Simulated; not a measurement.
# GdNi (CrB type): the equilibrium volume, part 3 of 4

At what volume is GdNi (CrB type) free of pressure?

DFT r²SCAN, scalar-relativistic, plane waves, PAW (the target; the first runs use scalar-relativistic PBE).

### Step 4. Stepping to 20.544 Å³/atom, shape and atoms relaxed

Contents of input.yaml:

```yaml
crystal:
  lattice:
    - [1.8901102735, -5.2289211893, 0.0]
    - [1.8901102735, 5.2289211893, 0.0]
    - [0.0, 0.0, 4.1572649954]
  atoms:
    - { symbol: Gd, position: [0.8612811969, 0.1387188031, 0.25], spin: 7.88 }
    - { symbol: Gd, position: [0.1387188031, 0.8612811969, 0.75], spin: 7.88 }
    - { symbol: Ni, position: [0.5682266056, 0.4317733944, 0.25], spin: -0.19 }
    - { symbol: Ni, position: [0.4317733944, 0.5682266056, 0.75], spin: -0.19 }
basis:
  ecutwfc: 500
  ecutrho_ratio: 4
kpoints:
  mp_grid: { grid: [10, 10, 8] }
hamiltonian:
  xc: r2scan
scf:
  occupations: { method: gaussian, width: 0.05 }
output:
  forces: true
  stress: true
  eigenvalues: true
  populations: true
magnetization:
  spin_polarized: true
relax:
  f_tol: 0.01
  max_steps: 40
  cell: { stress_tol: 0.1, fix: [volume] }
```

On the command line:

```sh
> dft run input.yaml --threads 4 --pin off --max-ram 7168MiB --backend cpu --events-out ev --progress --plain --runs-dir out
```

Log:

```text
Warning: where an SCF of this run starts from atoms to list the orders of its open shells, Gd (sites 0, 1, from 0) starts with 6.64 μB on its 4f shell and 0.64 μB on its 5d shell, in the place of the 7.88 μB that the deck gives it: its open shells can hold no more by Hund's first rule. To start from spheres of the given moment, type scf.initial_density.shell_occupations: []
Warning: RAYON_NUM_THREADS=4 ignored (pool sized by the plan → 4); use --threads N
Gd: projections on atomic orbitals take those of the free atom [Kr 4d10] 4f7 5s2 5p6 5d1 6s2, of charge +0.00 (hamiltonian.pseudopotentials.projection_atoms); the dataset's partial waves leave at most 2.5e-4 of an orbital's norm unspanned inside its sphere
Engine: dft, aarch64-unknown-linux-gnu
Pseudopotentials: kind: paw
Pseudopotential: Gd, paw, valence charge 18, recommended cutoff 500 eV (meta_gga), Gd.paw
Pseudopotential: Ni, paw, valence charge 18, recommended cutoff 500 eV (meta_gga), Ni.paw
Functional definition: r2SCAN
  parameter k0 = 0.174
  parameter k1 = 0.065
  parameter a1 = 4.9479
  exchange = r2scan_x(k0 = k0, k1 = k1, a1 = a1)
  correlation = r2scan_c
Crystal: 4 atoms, lattice volume = 82.174 Å³
Basis set: ecut = 500 eV, 2071 PW (Γ), exchange–correlation on 180×180×128 points (64 copies of the dense FFT grid, shifted against one another)
Bands: 53, of which v1, the nominal top of the filled ones, is band 36 counted from 1 (35 counted from 0)
Symmetry: 8 space group operations
Space group: Cmcm (ITA 63), of the structure as read, at distance tolerance 4.3e-5 Å
Magnetic group: BNS 63.457 (UNI 555), of the structure as read, at distance tolerance 4.3e-5 Å
k-points: 155 of 800
Non-local potential: Gd, projectors of the file, l = 0: 3, l = 1: 2, l = 2: 2, l = 3: 3
Non-local potential: Ni, projectors of the file, l = 0: 3, l = 1: 2, l = 2: 3, l = 3: 1
PAW form: soft (Blöchl's): semilocal exchange-correlation on the pseudo side does not see the compensation charge
PAW frozen core: Gd, regenerated for the run's functional (the file was generated under x = pbe(κ = 0.804, μ = 0.2195149727645171), c = pbe(β = 0.06672455060314922))
PAW frozen core: Ni, regenerated for the run's functional (the file was generated under x = pbe(κ = 0.804, μ = 0.2195149727645171), c = pbe(β = 0.06672455060314922))
PAW one-centre angular grid: Gd, 2702 points (default); XC on 224 Gauss nodes
PAW one-centre angular grid: Ni, 590 points (default); XC on 160 Gauss nodes
Initial density: superposition of atomic densities (chi_scale 0.1, normalization cell)
Starting moments: Σ|m| = 16.14 μB on 4 of 4 sites
Initial wavefunctions: pseudopotential atomic-orbital guess
Functional: x = r2scan, c = r2scan; τ floored in thin density (d = 2e-4 eV/Å³)
SCF iter   1: F=—  HF=-30379.374868 eV  |F-HF|=—  |Δ(HF+E_count)|=         —  Δρ=5.09e-2 (↑2.69e-2 ↓5.09e-2)  dr2=5.16e0  dr2_τ=4.10e-2  dr2_m=5.51e-1  M=14.450 μB ∫|m|=14.992 μB  β_m=1.00  ethr=3.10e-3  ⟨swp⟩=5.8  Hψ=57790  notcnv=0  defer=10
Mixer restart at iter 1: flushing history
preconditioner: auto → Kerker (q_TF=auto, 2.669 Å⁻¹)  [metal: Δε(μ)=0.013 eV  Ē_g=10.006 eV  σ=0.050 eV  W_gap=0.14  n_scr=26 (ndim 8)  ℏωp=29.5 eV  f_vac=0.000  D(μ)=2.73/eV (n_scr^D=26)]
spin=Collinear: Kerker preconditioning applied to the charge; magnetization (m = ρ↑ − ρ↓) channel mixes plain (no charge-response kernel on spin).
SCF iter   2: F=—  HF=-30381.848330 eV  |F-HF|=—  |Δ(HF+E_count)|=    2.47e0  Δρ=2.86e-2 (↑2.27e-2 ↓2.86e-2)  dr2=4.06e0  dr2_τ=6.46e-3  dr2_m=3.26e-2  M=14.559 μB ∫|m|=15.073 μB  β_m=1.00  ethr=3.10e-3  ⟨swp⟩=3.1  Hψ=31926  notcnv=0  defer=1358  κ⁻¹=1.0e0(r=1)
SCF iter   3: F=—  HF=-30384.307114 eV  |F-HF|=—  |Δ(HF+E_count)|=    2.46e0  Δρ=1.62e-2 (↑1.62e-2 ↓1.47e-2)  dr2=2.11e0  dr2_τ=6.39e-3  dr2_m=1.04e-2  M=14.709 μB ∫|m|=15.222 μB  β_m=1.00  ethr=3.10e-3  ⟨swp⟩=3.3  Hψ=32129  notcnv=0  defer=1345  κ⁻¹=1.6e-1(r=2)
SCF iter   4: F=—  HF=-30382.875454 eV  |F-HF|=—  |Δ(HF+E_count)|=    1.43e0  Δρ=1.45e-2 (↑1.06e-2 ↓1.45e-2)  dr2=2.19e-1  dr2_τ=2.19e-3  dr2_m=1.27e-2  M=14.953 μB ∫|m|=15.442 μB  β_m=1.00  ethr=2.93e-3  ⟨swp⟩=3.1  Hψ=35117  notcnv=0  defer=1365  κ⁻¹=1.3e-2(r=3)
SCF iter   5: F=—  HF=-30383.819370 eV  |F-HF|=—  |Δ(HF+E_count)|=         —  Δρ=9.33e-3 (↑9.33e-3 ↓5.52e-3)  dr2=8.07e-2  dr2_τ=7.55e-4  dr2_m=6.80e-3  M=14.946 μB ∫|m|=15.521 μB  β_m=1.00  ethr=3.05e-4  ⟨swp⟩=3.2  Hψ=36471  notcnv=0  defer=1325
Mixer restart at iter 5: flushing history
SCF iter   6: F=—  HF=-30383.993730 eV  |F-HF|=—  |Δ(HF+E_count)|=   1.74e-1  Δρ=8.26e-3 (↑8.26e-3 ↓6.64e-3)  dr2=8.78e-2  dr2_τ=6.26e-4  dr2_m=6.82e-4  M=14.952 μB ∫|m|=15.568 μB  β_m=1.00  ethr=1.12e-4  ⟨swp⟩=2.5  Hψ=31016  notcnv=0  defer=1318  κ⁻¹=1.0e0(r=1)
SCF iter   7: F=—  HF=-30384.059717 eV  |F-HF|=—  |Δ(HF+E_count)|=   6.60e-2  Δρ=7.40e-3 (↑7.40e-3 ↓6.02e-3)  dr2=7.51e-2  dr2_τ=4.98e-4  dr2_m=4.66e-4  M=14.953 μB ∫|m|=15.582 μB  β_m=1.00  ethr=1.12e-4  ⟨swp⟩=2.0  Hψ=20334  notcnv=0  defer=1318  κ⁻¹=3.7e-2(r=2)
SCF iter   8: F=—  HF=-30384.288997 eV  |F-HF|=—  |Δ(HF+E_count)|=   2.29e-1  Δρ=4.32e-3 (↑4.32e-3 ↓3.30e-3)  dr2=4.51e-2  dr2_τ=1.12e-4  dr2_m=2.24e-4  M=14.944 μB ∫|m|=15.655 μB  β_m=1.00  ethr=1.04e-4  ⟨swp⟩=2.7  Hψ=28639  notcnv=0  defer=1318  κ⁻¹=1.5e-3(r=3)
SCF iter   9: F=—  HF=-30384.295691 eV  |F-HF|=—  |Δ(HF+E_count)|=   6.69e-3  Δρ=3.58e-3 (↑3.58e-3 ↓2.69e-3)  dr2=3.18e-2  dr2_τ=9.17e-5  dr2_m=1.76e-4  M=14.941 μB ∫|m|=15.655 μB  β_m=1.00  ethr=6.27e-5  ⟨swp⟩=1.0  Hψ=18302  notcnv=0  defer=1308  κ⁻¹=9.7e-4(r=4)
SCF iter  10: F=—  HF=-30384.313479 eV  |F-HF|=—  |Δ(HF+E_count)|=   1.78e-2  Δρ=3.93e-4 (↑3.93e-4 ↓3.51e-4)  dr2=3.10e-4  dr2_τ=6.96e-6  dr2_m=1.02e-5  M=14.918 μB ∫|m|=15.650 μB  β_m=1.00  ethr=4.42e-5  ⟨swp⟩=2.0  Hψ=25102  notcnv=0  defer=1315  κ⁻¹=1.5e-4(r=5)
SCF iter  11: F=—  HF=-30384.315001 eV  |F-HF|=—  |Δ(HF+E_count)|=   1.52e-3  Δρ=7.73e-4 (↑7.73e-4 ↓6.72e-4)  dr2=1.26e-3  dr2_τ=2.92e-6  dr2_m=2.61e-6  M=14.912 μB ∫|m|=15.649 μB  β_m=1.00  ethr=4.30e-7  ⟨swp⟩=2.1  Hψ=29154  notcnv=0  defer=1314  κ⁻¹=1.4e-4(r=6)
SCF iter  12: F=—  HF=-30384.314805 eV  |F-HF|=—  |Δ(HF+E_count)|=   1.96e-4  Δρ=4.91e-4 (↑4.91e-4 ↓4.12e-4)  dr2=5.73e-4  dr2_τ=1.29e-6  dr2_m=1.56e-6  M=14.911 μB ∫|m|=15.649 μB  β_m=1.00  ethr=4.30e-7  ⟨swp⟩=2.2  Hψ=22797  notcnv=0  defer=1314  κ⁻¹=8.6e-5(r=7)
SCF iter  13: F=—  HF=-30384.314786 eV  |F-HF|=—  |Δ(HF+E_count)|=   1.93e-5  Δρ=4.23e-4 (↑4.23e-4 ↓3.13e-4)  dr2=3.13e-4  dr2_τ=3.80e-7  dr2_m=2.50e-6  M=14.911 μB ∫|m|=15.653 μB  β_m=1.00  ethr=4.30e-7  ⟨swp⟩=2.0  Hψ=21334  notcnv=0  defer=1314  κ⁻¹=2.9e-5(r=8)
SCF iter  14: F=—  HF=-30384.314765 eV  |F-HF|=—  |Δ(HF+E_count)|=   2.11e-5  Δρ=2.13e-4 (↑2.13e-4 ↓1.65e-4)  dr2=8.35e-5  dr2_τ=1.65e-7  dr2_m=4.87e-7  M=14.912 μB ∫|m|=15.654 μB  β_m=1.00  ethr=4.30e-7  ⟨swp⟩=1.0  Hψ=16462  notcnv=0  defer=1314  κ⁻¹=1.1e-5(r=8)
SCF iter  15: F=—  HF=-30384.314760 eV  |F-HF|=—  |Δ(HF+E_count)|=   4.58e-6  Δρ=4.56e-5 (↑4.56e-5 ↓3.00e-5)  dr2=2.83e-6  dr2_τ=3.44e-8  dr2_m=1.11e-7  M=14.912 μB ∫|m|=15.655 μB  β_m=1.00  ethr=1.16e-7  ⟨swp⟩=2.0  Hψ=22846  notcnv=0  defer=1314  κ⁻¹=3.2e-6(r=8)
SCF iter  16: F=—  HF=-30384.314760 eV  |F-HF|=—  |Δ(HF+E_count)|=   1.92e-7  Δρ=1.90e-5 (↑1.90e-5 ↓1.59e-5)  dr2=6.88e-7  dr2_τ=8.09e-9  dr2_m=2.20e-8  M=14.912 μB ∫|m|=15.655 μB  β_m=1.00  ethr=3.94e-9  ⟨swp⟩=2.0  Hψ=27283  notcnv=0  defer=1314  κ⁻¹=1.2e-6(r=8)
SCF iter  17: F=—  HF=-30384.314763 eV  |F-HF|=—  |Δ(HF+E_count)|=   2.72e-6  Δρ=1.49e-5 (↑1.49e-5 ↓1.44e-5)  dr2=4.50e-7  dr2_τ=1.76e-9  dr2_m=2.20e-9  M=14.912 μB ∫|m|=15.655 μB  β_m=1.00  ethr=9.55e-10  ⟨swp⟩=2.0  Hψ=26509  notcnv=0  defer=1314  κ⁻¹=1.4e-6(r=8)
SCF iter  18: F=—  HF=-30384.314764 eV  |F-HF|=—  |Δ(HF+E_count)|=   1.20e-6  Δρ=1.95e-5 (↑1.95e-5 ↓1.46e-5)  dr2=6.81e-7  dr2_τ=9.69e-10  dr2_m=5.40e-9  M=14.912 μB ∫|m|=15.655 μB  β_m=1.00  ethr=6.25e-10  ⟨swp⟩=2.0  Hψ=27600  notcnv=0  defer=1314  κ⁻¹=9.5e-7(r=8)
SCF iter  19: F=—  HF=-30384.314764 eV  |F-HF|=—  |Δ(HF+E_count)|=   3.54e-7  Δρ=4.10e-6 (↑4.10e-6 ↓2.67e-6)  dr2=1.81e-8  dr2_τ=1.10e-10  dr2_m=9.08e-10  M=14.912 μB ∫|m|=15.655 μB  β_m=1.00  ethr=6.25e-10  ⟨swp⟩=2.0  Hψ=21233  notcnv=0  defer=1314  κ⁻¹=1.8e-6(r=8)
SCF iter  20: F=—  HF=-30384.314764 eV  |F-HF|=—  |Δ(HF+E_count)|=   1.46e-7  Δρ=2.92e-6 (↑2.92e-6 ↓1.64e-6)  dr2=1.32e-8  dr2_τ=2.50e-11  dr2_m=4.52e-10  M=14.913 μB ∫|m|=15.655 μB  β_m=1.00  ethr=2.51e-11  ⟨swp⟩=2.1  Hψ=27533  notcnv=0  defer=1314  κ⁻¹=1.6e-7(r=8)
SCF iter  21: F=-30384.314764 eV  HF=-30384.314764 eV  |F-HF|=5.77e-9  |Δ(HF+E_count)|=   4.05e-9  Δρ=1.55e-6 (↑1.55e-6 ↓1.42e-6)  dr2=4.54e-9  dr2_τ=2.51e-11  dr2_m=2.55e-11  M=14.913 μB ∫|m|=15.655 μB  ethr=1.83e-11  ⟨swp⟩=10.4  Hψ=62799  notcnv=0
SCF 1 converged in 21 iterations: F = -30384.314764 eV  dr2 = 4.54e-9
relax step   1: F+E_penalty+E_count = -30384.31476429 eV  Δ(F+E_penalty+E_count) = +0.000e0 eV  max|allowed force component| = 2.395e-2 eV/Å  Δτ_max = 0.0000 Å  P = -0.594 GPa  Ω = 82.174 Å³  fix = [volume]  reactions: volume -0.594 GPa  (21 SCF iters, dr2 threshold 1.00e-7 eV, accepted)
[... 20 lines left out ...]
relax step   2: F+E_penalty+E_count = -30384.31486954 eV  Δ(F+E_penalty+E_count) = -1.052e-4 eV  max|allowed force component| = 3.395e-2 eV/Å  Δτ_max = 0.0077 Å  P = -0.677 GPa  Ω = 82.174 Å³  fix = [volume]  reactions: volume -0.677 GPa  (13 SCF iters, dr2 threshold 4.82e-8 eV, accepted)
[... 16 lines left out ...]
relax step   3: F+E_penalty+E_count = -30384.31506217 eV  Δ(F+E_penalty+E_count) = -1.926e-4 eV  max|allowed force component| = 8.307e-3 eV/Å  Δτ_max = 0.0029 Å  P = -0.652 GPa  Ω = 82.174 Å³  energy of the carried Pulay correction = -2.699e-17 eV  fix = [volume]  reactions: volume -0.652 GPa  (12 SCF iters, dr2 threshold 7.20e-8 eV, accepted)
[... 17 lines left out ...]
relax step   4: F+E_penalty+E_count = -30384.31506508 eV  Δ(F+E_penalty+E_count) = -2.911e-6 eV  max|allowed force component| = 8.343e-3 eV/Å  Δτ_max = 0.0000 Å  P = -0.651 GPa  Ω = 82.174 Å³  fix = [volume]  reactions: volume -0.651 GPa  stress off target by 9.86e-2 GPa on what of the cell is left free  SCF on the basis re-selected at this cell (its energy is not comparable with the rows above)  (12 SCF iters)
basis re-selected at this cell: Δ(F+E_penalty+E_count) = -2.911e-6 eV, ΔP = +0.000 GPa vs the last step (what re-selecting the basis moved, of the pressure what is left beyond the Pulay correction that the steps carried, after the strain that the cell walked since its last selection, with what the two solves' SCF thresholds leave and, on support functions, any second-order correction that the steps lacked; it is no measure of the basis error at this ecutwfc). This SCF's stress stands 9.86e-2 GPa from its target on what of the cell is left free (relax.cell.stress_tol is 1.00e-1 GPa) and its largest allowed force component is 8.34e-3 eV/Å (relax.f_tol is 1.00e-2 eV/Å): within both
SCF converged after 12 iterations
Stability not checked: this state was not tested for a lower state beside it, because the mixer in use, unlike msr1, does not test its closes by its own steps (another_mixer; see scf.mixing.algorithm and scf.lower_state_search)
Magnetization: 14.9138 μB (43.4569 up, 28.5431 down)
Absolute magnetization: 15.6608 μB (∫|ρ↑−ρ↓|, with the PAW one-centre terms)
Spin contamination: 0.1522 ħ² per cell (⟨S²⟩ above its minimum at these occupations)
Per-site moments (μB) at R_I (Å): [(7.164732267548198, 1.1861356072551985), (7.164732267548199, 1.1861356072551985), (-0.16836122927952163, 1.0399633281074394), (-0.1683612292795205, 1.0399633281074394)]
Free energy (F): -30384.315065 eV
Harris-Foulkes:  -30384.315065 eV  (|F-HF|=8.73e-11)
Internal energy: -30384.311197 eV  (E = F + TS)
E sigma→0 (E₀):  -30384.313131 eV
Entropy (-TS):   -0.003868 eV (-0.967 meV/atom)
Fermi energy:    14.710409 eV
--- Per-component energies (eV) ---
  E_band       = -723.911494
  E_kinetic    = 1378.074341
  E_local      = -12602.507768  (includes V_loc(G=0)·N_el)
  E_nonlocal   = 1853.719036
  E_hartree    = 5361.514128
  E_xc         = -609.131103
  E_vxc        = -801.221766  (∫ρ·V_xc dr)
  E_paw        = -16230.452708  (= ΣΔE_a)
  E_vpaw       = -1323.568894  (= ΣTr[D̂ρ^β])
  E_aug_tail   = 0.000463  (compensation charges beyond the density's cutoff)
  E_vtau       = 48.563640  (kinetic-family band-sum trace: ∫τ·v_τ [+ j·A + Jᵃ·Aᵃ] dr)
  E_ewald      = -9535.606100
  E_core_change = 0.078513  (= ΣΔE_core)
  E_smearing   = -0.003868  (= −TS)
  E_closure    = -0.000000  (closes the sum)
  Σ components = -30384.315065   (vs F -30384.315065, Δ=0.00e0)
--- Forces (eV/Å), atoms counted from 1 ---
  atom   1  Gd    -0.00000000    -0.00834295    -0.00000000
  atom   2  Gd     0.00000000     0.00834295     0.00000000
  atom   3  Ni     0.00000000     0.00256366    -0.00000000
  atom   4  Ni    -0.00000000    -0.00256366     0.00000000
  max |Σ_I F_I| component: 1.73e-18 eV/Å
--- Stress (GPa, compression-positive) ---
       -0.602983       0.000000       0.000000
        0.000000      -0.749913      -0.000000
        0.000000      -0.000000      -0.600897
  P = ⅓ Tr σ = -0.6513 GPa (-6.513 kbar)
--- Band table (eV; the first three rows and the last of 310) ---
  k-point 0 ↑: bands = ["-91.6939", "-91.6838", "-50.6553", "-50.6279", "-50.6252", "-50.6147", "-50.6006", "-50.5856", "-32.0419", "-31.9781", "-9.0806", "-8.8903", "-8.7046", "-8.6138", "-8.6043", "-8.5798", "7.8058", "9.4824", "9.4969", "9.5088", "9.5101", "9.5135", "9.5231", "9.5385", "9.5408", "9.5528", "9.5660", "9.5719", "9.5751", "9.5805", "9.5912", "11.1259", "11.5976", "11.9816", "12.2001", "12.3497", "12.8655", "13.2895", "13.3010", "13.3718", "13.4586", "13.7334", "15.4380", "15.5376", "15.6733", "16.5908", "16.6548", "17.0158", "17.9408", "18.3388", "19.0089", "19.5462", "20.0431"]
[... 3 lines left out ...]
--- Relaxed structure (3 steps of the walk, 3 accepted, 1 SCFs on fresh bases) ---
  F+E_penalty+E_count = -30384.31506508 eV   max|allowed force component| = 8.343e-3 eV/Å   (the final SCF, on the basis selected at the relaxed cell)
  cell:  # Å, volume = 82.1745 Å³
    - [1.8932774658085283, -5.216269005080921, 0.0]
    - [1.8932774658085283, 5.216269005080921, 0.0]
    - [0.0, 0.0, 4.160377140419151]
  atoms:
    - { symbol: Gd, position: [0.8608166497557188, 0.13918335024428147, 0.25000000000000006] }
    - { symbol: Gd, position: [0.13918335024428147, 0.8608166497557188, 0.7500000000000002] }
    - { symbol: Ni, position: [0.5682665528954411, 0.4317334471045591, 0.25000000000000006] }
    - { symbol: Ni, position: [0.4317334471045591, 0.5682665528954411, 0.7500000000000002] }
--- Löwdin populations: 4 sites ---
  site symbol       q [e]    m [muB]
     0     Gd     18.0155     7.6004
     1     Gd     18.0155     7.6004
     2     Ni     17.7958    -0.1907
     3     Ni     17.7958    -0.1907
  spilling = 0.005241 (of n_electrons = 72.000000)
```

Run time: 4.7 min. Hardware: 4 threads of Arm Neoverse V2, shared host; peak memory 1.6 GiB.

The steps of the relaxation:

```
step  energy from step 1 (meV/atom)  largest force component (eV/Å)  pressure (GPa)  volume (Å³/atom)
   1                            0.0                           0.024           -0.59            20.544
   2                            0.0                           0.034           -0.68            20.544
   3                           -0.1                           0.008           -0.65            20.544
   4                           -0.1                           0.008           -0.65            20.544
```

Step 1 is the start. Step 4 repeats the geometry before it on a plane-wave basis chosen anew for the final cell, which leaves the energy as it was.

Result: volume 20.544 Å³/atom, pressure -0.65 GPa, no gap, spin moments in the atoms' spheres Gd 7.16; Ni -0.17 μB.

(Part 3 of 4 ends here.)
